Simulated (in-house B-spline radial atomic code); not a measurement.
# Fm²⁺: excited configurations

Aim: the energies of several excited configurations of Fm²⁺ above a reference configuration, each from its own self-consistent run.

Program: in-house B-spline radial atomic code version 1. Level of theory: scalar-relativistic (spin-free one-electron X2C) CAM-B3LYP, spin-polarised, spherical density, exact exchange averaged over the configuration, Fermi nucleus, basis-set limit. These are calculated values, not measurements, unless marked.

**1. Starting point**

- element: fermium (Z = 100)
- charge: +2
- electrons: 98
- configuration: [Rn] 5f12
- Hamiltonian: scalar-relativistic (X2C)
- nucleus: Fermi, rms radius 5.885 fm

Outer shells as boxes (Hund's rule):

[Rn] 5f12
```
[Rn] core
5f [↑↓][↑↓][↑↓][↑↓][↑↓][↑ ][↑ ]
```

Where spins are not typed, each open shell is filled with up spins first.

**2. The reference configuration**

Input settings:

```ini
Z = 100
electrons = 98.0
configuration = [Rn] 5f12
hamiltonian = x2c
method = camb3lyp
spin_polarised = True
nucleus = fermi
rms_radius = 5.885171946257791
mass_number = 257
atomic_mass = 257.095105419
speed_of_light = 137.035999084
exact_exchange = averaged over the configuration
```

Launch:

```sh
$ python run_scf.py task.json out
```

One command runs all members of the session, one after another, from task.json.

Main fields of the result record, rounded:

```text
{
  "status": "converged",
  "scf [iteration, energy, orbital gradient]": [
    [1, -34739.4537832, 2.04],
    [2, -34742.1401298, 0.267],
    [3, -34743.9620149, 0.0905],
    [4, -34744.0519135, 0.0284],
    [5, -34744.0488295, 0.018],
    [6, -34744.0479534, 0.0179],
    [7, -34744.0608343, 0.00215],
    [8, -34744.060989, 0.000143],
    [9, -34744.0609898, 6.17e-06],
    [10, -34744.0609898, 2.95e-06],
    [11, -34744.0609898, 3.89e-07]
  ],
  "energy [hartree]": {"total": -34744.0609898, "kinetic": 44786.8646172, "nuclear": -91772.9371212, "coulomb": 12813.6997921, "exact_exchange": -114.38419486, "xc": -457.304083045},
  "orbitals [hartree, bohr; first row names the columns]": [
    ["name", "occ", "eps", "<r>", "<r^2>", "<1/r>", "r_max"],
    ["1s up", 1.0, -5220.5721, 0.011005, 0.00017835, 171.0, 0.0057973],
    ["1s down", 1.0, -5220.5721, 0.011005, 0.00017835, 171.0, 0.0057973],
    ["2s up", 1.0, -1010.0252, 0.049184, 0.0029453, 41.535, 0.041995],
    ["2s down", 1.0, -1010.0248, 0.049184, 0.0029453, 41.535, 0.041995],
    ["2p up", 3.0, -821.11225, 0.047113, 0.0027444, 27.814, 0.036047],
    ["2p down", 3.0, -821.11183, 0.047113, 0.0027444, 27.814, 0.036047],
    ["3s up", 1.0, -262.76414, 0.12932, 0.01932, 14.391, 0.12049],
    ["3s down", 1.0, -262.75186, 0.12932, 0.019319, 14.392, 0.12049],
    ["3p up", 3.0, -210.99202, 0.13487, 0.021245, 10.831, 0.12449],
    ["3p down", 3.0, -210.97859, 0.13487, 0.021244, 10.831, 0.12449],
    ["3d up", 5.0, -167.88424, 0.12455, 0.018132, 9.6161, 0.10271],
    ["3d down", 5.0, -167.87213, 0.12454, 0.018131, 9.6164, 0.1027],
    ["4s up", 1.0, -70.833765, 0.27919, 0.088179, 6.0121, 0.26756],
    ["4s down", 1.0, -70.826092, 0.2792, 0.088183, 6.0116, 0.26757],
    ["4p up", 3.0, -53.82978, 0.3027, 0.10423, 4.7967, 0.28828],
    ["4p down", 3.0, -53.823233, 0.3027, 0.10422, 4.7965, 0.28829],
    ["4d up", 5.0, -37.560654, 0.31479, 0.114, 4.2288, 0.29235],
    ["4d down", 5.0, -37.553177, 0.31477, 0.11398, 4.2288, 0.29237],
    ["5s up", 1.0, -16.852415, 0.56858, 0.36165, 2.6682, 0.54482],
    ["5s down", 1.0, -16.814142, 0.56814, 0.36109, 2.6713, 0.54455],
    ["5p up", 3.0, -11.351445, 0.64116, 0.46171, 2.1707, 0.60647],
    ["5p down", 3.0, -11.301808, 0.64057, 0.46089, 2.1734, 0.60606],
    ["4f up", 7.0, -21.66633, 0.30486, 0.10791, 3.8673, 0.24985],
    ["4f down", 7.0, -21.652351, 0.3049, 0.10792, 3.8668, 0.24991],
    ["5d up", 5.0, -5.7978676, 0.74589, 0.63237, 1.7925, 0.6798],
    ["5d down", 5.0, -5.7332942, 0.74519, 0.63127, 1.7948, 0.67916],
    ["6s up", 1.0, -2.9153663, 1.261, 1.7805, 1.0861, 1.146],
    ["6s down", 1.0, -2.8732151, 1.2653, 1.7934, 1.0812, 1.1476],
    ["6p up", 3.0, -1.6046099, 1.5842, 2.8326, 0.82054, 1.3863],
    ["6p down", 3.0, -1.5754157, 1.5949, 2.872, 0.81396, 1.3915],
    ["5f up", 7.0, -0.86925411, 1.1013, 1.4957, 1.2188, 0.82607],
    ["5f down", 5.0, -0.82239343, 1.1146, 1.5423, 1.21, 0.82644]
  ],
  "sum_r [bohr^k]": {"-1": 977.0661, "1": 50.28973, "2": 52.50073}
}
```

Run time: 4.4 s. Hardware: 1 thread, shared host.

**3. Configuration [Xe] 4f13 5d10 5f12 6s2 6p6 7p1**

The settings differ from step 2 so:

```diff
@@ -2,3 +2,3 @@
 electrons = 98.0
-configuration = [Rn] 5f12
+configuration = [Xe] 4f13 5d10 5f12 6s2 6p6 7p1
 hamiltonian = x2c
```

Main fields:

```text
{
  "status": "converged",
  "scf [iteration, energy, orbital gradient]": [
    [1, -34716.0714169, 2.04],
    [2, -34718.3965969, 0.387],
    [3, -34722.5161913, 0.0938],
    [4, -34722.6066161, 0.031],
    [5, -34722.6131317, 0.00957],
    [6, -34722.6142393, 0.00711],
    [7, -34722.6159981, 0.00091],
    [8, -34722.6160037, 0.000128],
    [9, -34722.6160042, 5.64e-06],
    [10, -34722.6160042, 1.2e-06],
    [11, -34722.6160042, 2.17e-07]
  ],
  "energy [hartree]": {"total": -34722.6160042, "kinetic": 44769.4550031, "nuclear": -91642.076323, "coulomb": 12719.2486812, "exact_exchange": -113.511099938, "xc": -455.732265495},
  "orbitals [hartree, bohr; first row names the columns]": [
    ["name", "occ", "eps", "<r>"],
    ["1s up", 1.0, -5221.9065, 0.011005],
    ["1s down", 1.0, -5221.9062, 0.011005],
    ["2s up", 1.0, -1011.44, 0.049187],
    ["2s down", 1.0, -1011.4369, 0.049186],
    ["2p up", 3.0, -822.52308, 0.047116],
    ["2p down", 3.0, -822.51973, 0.047115],
    ["3s up", 1.0, -264.28878, 0.12932],
    ["3s down", 1.0, -264.21831, 0.12931],
    ["3p up", 3.0, -212.51457, 0.13487],
    ["3p down", 3.0, -212.43552, 0.13484],
    ["3d up", 5.0, -169.4031, 0.12454],
    ["3d down", 5.0, -169.33149, 0.12451],
    ["4s up", 1.0, -72.111846, 0.27854],
    ["4s down", 1.0, -72.014137, 0.27859],
    ["4p up", 3.0, -55.039792, 0.3017],
    ["4p down", 3.0, -54.947334, 0.30177],
    ["4d up", 5.0, -38.738769, 0.3132],
    ["4d down", 5.0, -38.639026, 0.31332],
    ["5s up", 1.0, -17.498799, 0.56424],
    ["5s down", 1.0, -17.432418, 0.56413],
    ["5p up", 3.0, -11.916158, 0.63503],
    ["5p down", 3.0, -11.844712, 0.63487],
    ["4f up", 7.0, -22.90103, 0.30218],
    ["4f down", 6.0, -22.801531, 0.3022],
    ["5d up", 5.0, -6.2839264, 0.73492],
    ["5d down", 5.0, -6.2020329, 0.73492],
    ["5f up", 7.0, -1.2295808, 1.0257],
    ["5f down", 5.0, -1.1706115, 1.037],
    ["6s up", 1.0, -3.2107821, 1.2379],
    ["6s down", 1.0, -3.1622249, 1.2434],
    ["6p up", 3.0, -1.8457284, 1.5334],
    ["6p down", 3.0, -1.8125623, 1.5444],
    ["7p up", 1.0, -0.51749279, 3.9982]
  ],
  "sum_r [bohr^k]": {"-1": 975.7633, "1": 52.51003, "2": 65.80704},
  "energy_minus_base [hartree]": 21.4449856
}
```

It took 4.6 s on 1 thread, shared host.

energy_minus_base is the energy less that of the reference run.

**4. Configuration [Xe] 4f13 5d10 5f12 6s2 6p6 6f1**

The settings differ from step 3 so:

```diff
@@ -2,3 +2,3 @@
 electrons = 98.0
-configuration = [Xe] 4f13 5d10 5f12 6s2 6p6 7p1
+configuration = [Xe] 4f13 5d10 5f12 6s2 6p6 6f1
 hamiltonian = x2c
```

Main fields:

```text
{
  "status": "converged",
  "scf [iteration, energy, orbital gradient]": [
    [1, -34715.8450298, 2.04],
    [2, -34718.1149026, 0.391],
    [3, -34722.1813832, 0.0944],
    [4, -34722.3236998, 0.0293],
    [5, -34722.3447738, 0.0169],
    [6, -34722.3461974, 0.015],
    [7, -34722.3539457, 0.00212],
    [8, -34722.3540743, 0.000158],
    [9, -34722.3540752, 1.47e-05],
    [10, -34722.3540752, 2.33e-06],
    [11, -34722.3540752, 3.09e-07]
  ],
  "energy [hartree]": {"total": -34722.3540752, "kinetic": 44769.1258105, "nuclear": -91634.0870283, "coulomb": 12711.8025926, "exact_exchange": -113.508526424, "xc": -455.686923573},
  "orbitals [hartree, bohr; first row names the columns]": [
    ["name", "occ", "eps", "<r>"],
    ["1s up", 1.0, -5221.9859, 0.011005],
    ["1s down", 1.0, -5221.986, 0.011005],
    ["2s up", 1.0, -1011.518, 0.049187],
    ["2s down", 1.0, -1011.515, 0.049186],
    ["2p up", 3.0, -822.60105, 0.047116],
    ["2p down", 3.0, -822.59796, 0.047115],
    ["3s up", 1.0, -264.36545, 0.12932],
    ["3s down", 1.0, -264.29509, 0.12931],
    ["3p up", 3.0, -212.59122, 0.13487],
    ["3p down", 3.0, -212.5123, 0.13484],
    ["3d up", 5.0, -169.47982, 0.12454],
    ["3d down", 5.0, -169.40829, 0.12451],
    ["4s up", 1.0, -72.188273, 0.27854],
    ["4s down", 1.0, -72.090857, 0.27859],
    ["4p up", 3.0, -55.116194, 0.3017],
    ["4p down", 3.0, -55.024058, 0.30177],
    ["4d up", 5.0, -38.815217, 0.3132],
    ["4d down", 5.0, -38.715719, 0.31332],
    ["5s up", 1.0, -17.574828, 0.56425],
    ["5s down", 1.0, -17.508934, 0.56413],
    ["5p up", 3.0, -11.992343, 0.63505],
    ["5p down", 3.0, -11.921279, 0.63488],
    ["4f up", 7.0, -22.977461, 0.30218],
    ["4f down", 6.0, -22.878116, 0.3022],
    ["5d up", 5.0, -6.3603132, 0.73489],
    ["5d down", 5.0, -6.278781, 0.73494],
    ["5f up", 7.0, -1.3051667, 1.0239],
    ["5f down", 5.0, -1.2469848, 1.0353],
    ["6s up", 1.0, -3.2846828, 1.2376],
    ["6s down", 1.0, -3.2388318, 1.2426],
    ["6p up", 3.0, -1.9176807, 1.5304],
    ["6p down", 3.0, -1.8867752, 1.541],
    ["6f up", 1.0, -0.26916888, 5.7342]
  ],
  "sum_r [bohr^k]": {"-1": 975.6834, "1": 54.20416, "2": 84.66794},
  "energy_minus_base [hartree]": 21.7069146
}
```

Wall time 4.1 s (1 thread, shared host).

**5. Configuration [Xe] 4f14 5d9 5f12 6s2 6p6 7d1**

The settings differ from step 4 so:

```diff
@@ -2,3 +2,3 @@
 electrons = 98.0
-configuration = [Xe] 4f13 5d10 5f12 6s2 6p6 6f1
+configuration = [Xe] 4f14 5d9 5f12 6s2 6p6 7d1
 hamiltonian = x2c
```

Main fields:

```text
{
  "status": "converged",
  "scf [iteration, energy, orbital gradient]": [
    [1, -34732.2577195, 2.04],
    [2, -34735.6876919, 0.339],
    [3, -34738.4420836, 0.1],
    [4, -34738.531324, 0.0314],
    [5, -34738.5387028, 0.00862],
    [6, -34738.540017, 0.00468],
    [7, -34738.5406516, 0.00161],
    [8, -34738.540728, 0.000134],
    [9, -34738.5407284, 5.99e-06],
    [10, -34738.5407284, 1.32e-06],
    [11, -34738.5407284, 2.08e-07]
  ],
  "energy [hartree]": {"total": -34738.5407284, "kinetic": 44781.7404707, "nuclear": -91713.0798547, "coulomb": 12763.412443, "exact_exchange": -113.907318894, "xc": -456.706468556},
  "orbitals [hartree, bohr; first row names the columns]": [
    ["name", "occ", "eps", "<r>"],
    ["1s up", 1.0, -5221.1785, 0.011005],
    ["1s down", 1.0, -5221.1782, 0.011005],
    ["2s up", 1.0, -1010.6366, 0.049184],
    ["2s down", 1.0, -1010.6242, 0.049184],
    ["2p up", 3.0, -821.72422, 0.047112],
    ["2p down", 3.0, -821.7124, 0.047112],
    ["3s up", 1.0, -263.33174, 0.12932],
    ["3s down", 1.0, -263.31258, 0.12932],
    ["3p up", 3.0, -211.55918, 0.13487],
    ["3p down", 3.0, -211.53817, 0.13486],
    ["3d up", 5.0, -168.45742, 0.12454],
    ["3d down", 5.0, -168.43367, 0.12453],
    ["4s up", 1.0, -71.390565, 0.27917],
    ["4s down", 1.0, -71.369793, 0.27919],
    ["4p up", 3.0, -54.384511, 0.30267],
    ["4p down", 3.0, -54.365952, 0.30267],
    ["4d up", 5.0, -38.115417, 0.31474],
    ["4d down", 5.0, -38.092611, 0.31477],
    ["5s up", 1.0, -17.38774, 0.56793],
    ["5s down", 1.0, -17.294939, 0.56719],
    ["5p up", 3.0, -11.873168, 0.63966],
    ["5p down", 3.0, -11.757094, 0.63902],
    ["4f up", 7.0, -22.219078, 0.30478],
    ["4f down", 7.0, -22.191621, 0.30476],
    ["5d up", 5.0, -6.2957547, 0.74153],
    ["5d down", 4.0, -6.1818936, 0.74159],
    ["5f up", 7.0, -1.2935133, 1.039],
    ["5f down", 5.0, -1.2080403, 1.0577],
    ["6s up", 1.0, -3.2897796, 1.2408],
    ["6s down", 1.0, -3.2317731, 1.2476],
    ["6p up", 3.0, -1.923782, 1.5331],
    ["6p down", 3.0, -1.8857331, 1.5468],
    ["7d up", 1.0, -0.32035904, 5.8936]
  ],
  "sum_r [bohr^k]": {"-1": 976.4694, "1": 54.33381, "2": 86.96538},
  "energy_minus_base [hartree]": 5.52026134
}
```

It took 4.3 s on 1 thread, shared host.

(Part 1 of 2 ends here.)
